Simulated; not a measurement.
# RbIn: the cost of one run

Method: DFT PBEsol, scalar-relativistic, plane waves, PAW.

1 further run of the same task is left out (set aside as unsound or not needed). Runs told in other sessions of the task aren't counted.

### 1 Starting point

It takes space group Pm-3m (No. 221, cubic). Conventional cell: a = 3.980 Å, b = 3.980 Å, c = 3.980 Å, α = 90.00°, β = 90.00°, γ = 90.00°. Sr (site symmetry m-3m) is surrounded by 8 Cd at 3.45 Å. Cd (site symmetry m-3m) is surrounded by 8 Sr at 3.45 Å.

As a file:

```
CELL_PARAMETERS angstrom
3.97980 0.00000 0.00000
0.00000 3.97980 0.00000
0.00000 0.00000 3.97980
ATOMIC_POSITIONS crystal
Sr 0.50000 0.50000 0.50000
Cd 0.00000 0.00000 0.00000
```

It is the result of an earlier relaxation at this level (volume 31.52 Å³/atom; gap on the mesh: none (metal)).

### 2 Swap Cd → In, Sr → Rb

The start of RbIn: fractional positions of relaxed SrCd, cell scaled by 1.047, a guess from tabulated radii.

### 3 Quick check of gap, pressure and forces (RbIn)

File input.yaml:

```yaml
crystal:
  lattice:
    - [4.1669579443, 0.0, 0.0]
    - [0.0, 4.1669579443, 0.0]
    - [0.0, 0.0, 4.1669579443]
  atoms:
    - { symbol: Rb, position: [0.5, 0.5, 0.5] }
    - { symbol: In, position: [0.0, 0.0, 0.0] }
basis:
  ecutwfc: 420
kpoints:
  mp_grid: { grid: [4, 4, 4] }
hamiltonian:
  xc: pbesol
scf:
  occupations: { method: gaussian, width: 0.1 }
output:
  forces: true
  stress: true
  eigenvalues: true
```

Run with:

```
$ dft run input.yaml --threads 1 --pin off --max-ram 2560MiB --backend cpu --events-out ev --progress --plain --runs-dir out
```

**Question.** How long does this run take on 1 thread of Arm Neoverse V1, shared host, and how much memory does it need?

About 1.1 s, with a peak of 0.29 GiB.
